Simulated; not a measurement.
**SiGeH2+ (quartet): the correlation ladder, cc-pVDZ**

Aim: climb from Hartree-Fock through coupled cluster and multireference methods for SiGeH2+ (quartet) at one geometry and basis, and see what each rung misses.

The runs use an electronic-structure code, Gaussian basis; cc-pVDZ, core rule «outside noble gas», up to 19 orbitals frozen.

To be run: UHF; CCSD(T) on ROHF; CCSD(T) on UHF; BCCD(T) on ROHF; CISD; CCSDT(Q) on ROHF; CCSDT(Q) on UHF; CASSCF and MRCISD+Q, 9 electrons in 10 orbitals; CASSCF and NEVPT4(SD), 9 electrons in 10 orbitals; CASSCF and NEVPT2, 9 electrons in 10 orbitals.

23 further runs of the same task are left out: 7 that didn't finish, 16 set aside as unsound or not needed.

## (1) The geometry

The geometry is a PBE0/def2-TZVP stationary point (not a proven minimum) of the parent state, kept for this charge and spin. No spin-orbit coupling is included. The filled d shell of Ge may be among the frozen orbitals whatever the setting's name suggests; the logs give the count.

4 atoms, charge 1, spin multiplicity 4.

Atoms are counted from 1 here; the program's logs count them from 0.

Bond lengths: Si1–Ge2 2.328 Å, Ge2–H3 1.551 Å, Ge2–H4 1.551 Å. Angles: Si1–Ge2–H3 127.4°, Si1–Ge2–H4 127.4°, H3–Ge2–H4 105.3°.

## (2) UHF

File in.yaml:

```yaml
crystal:
  periodic: [false, false, false]
  atoms:
    - {symbol: Si, position_ang: [0.000000, 0.000000, 1.710377]}
    - {symbol: Ge, position_ang: [0.000000, 0.000000, -0.618031]}
    - {symbol: H, position_ang: [0.000000, 1.233005, -1.559134]}
    - {symbol: H, position_ang: [0.000000, -1.233005, -1.559134]}
basis:
  gaussian: {orbitals: cc-pVDZ}
total_charge: 1
magnetization: {spin_polarized: true, initial_magnetization: 3}
hamiltonian: {xc: hf}
output: {orbitals: {seedname: orbitals}}
```

The run is started by

```
> dft run in.yaml --threads 1 --pin off --events-out ev --progress --plain --max-ram 2393MiB
```

Further steps of the session: CCSD(T) on ROHF; CCSD(T) on UHF; BCCD(T) on ROHF; CISD; CCSDT(Q) on ROHF; CCSDT(Q) on UHF; CASSCF and MRCISD+Q, 9 electrons in 10 orbitals; CASSCF and NEVPT4(SD), 9 electrons in 10 orbitals; CASSCF and NEVPT2, 9 electrons in 10 orbitals.

Q: Predict the results of all the runs planned. Wanted: UCCSDT(Q) below the RHF energy; RMP2 from UCCSDT(Q); UMP2 from UCCSDT(Q); RCCSD from UCCSDT(Q); RCCSD(T) from UCCSDT(Q); UCCSD(T) from UCCSDT(Q); RCCSDT(Q) from UCCSDT(Q); NEVPT2 valence from UCCSDT(Q); NEVPT4(SD) valence from UCCSDT(Q).

**Answer**, as computed:

| quantity | value |
| --- | --- |
| UCCSDT(Q) below the RHF energy | -4.4531 eV |
| RMP2 from UCCSDT(Q) | +1161.1 meV |
| UMP2 from UCCSDT(Q) | +1154.5 meV |
| RCCSD from UCCSDT(Q) | +215.6 meV |
| RCCSD(T) from UCCSDT(Q) | +58.6 meV |
| UCCSD(T) from UCCSDT(Q) | +56.1 meV |
| RCCSDT(Q) from UCCSDT(Q) | +2.3 meV |
| NEVPT2 valence from UCCSDT(Q) | +741.0 meV |
| NEVPT4(SD) valence from UCCSDT(Q) | +105.3 meV |
| MRCISD+Q valence from UCCSDT(Q) | +25.3 meV |
| levels within 1 kcal/mol (43 meV) | RCCSDT, UCCSDT, RCCSDT(Q), MRCISD+Q valence |
| T1 diagnostic | 0.044 |
| effectively unpaired electrons | 3.03 |

What this shows: RCCSD(T) misses by +58.6 meV, 1.3 % of the correlation energy. The occupations are near whole numbers, but T1 = 0.044 shows that the orbitals relax strongly. Of the multireference levels listed MRCISD+Q valence comes nearest in total energy (+25.3 meV), which doesn't show that its space is the better one. These misses are within one basis, not against nature; the frozen cores of restricted and unrestricted runs differ, which can shift their rows.

Timing: 10 timed runs behind this (inputs of 4 atoms) took 1.4 to 17 s of wall time each (median 7 s), on one thread of Arm Neoverse V1. For example: BCCD(T)/cc-pVDZ, 4.2 s; CCSD(T)/cc-pVDZ (2 runs), 6 to 6.5 s each; CCSDT(Q)/cc-pVDZ (2 runs), 16 to 17 s each. The times give a sense of scale, and aren't a controlled comparison. The hosts were shared, so the times are rough. The program was a development build.
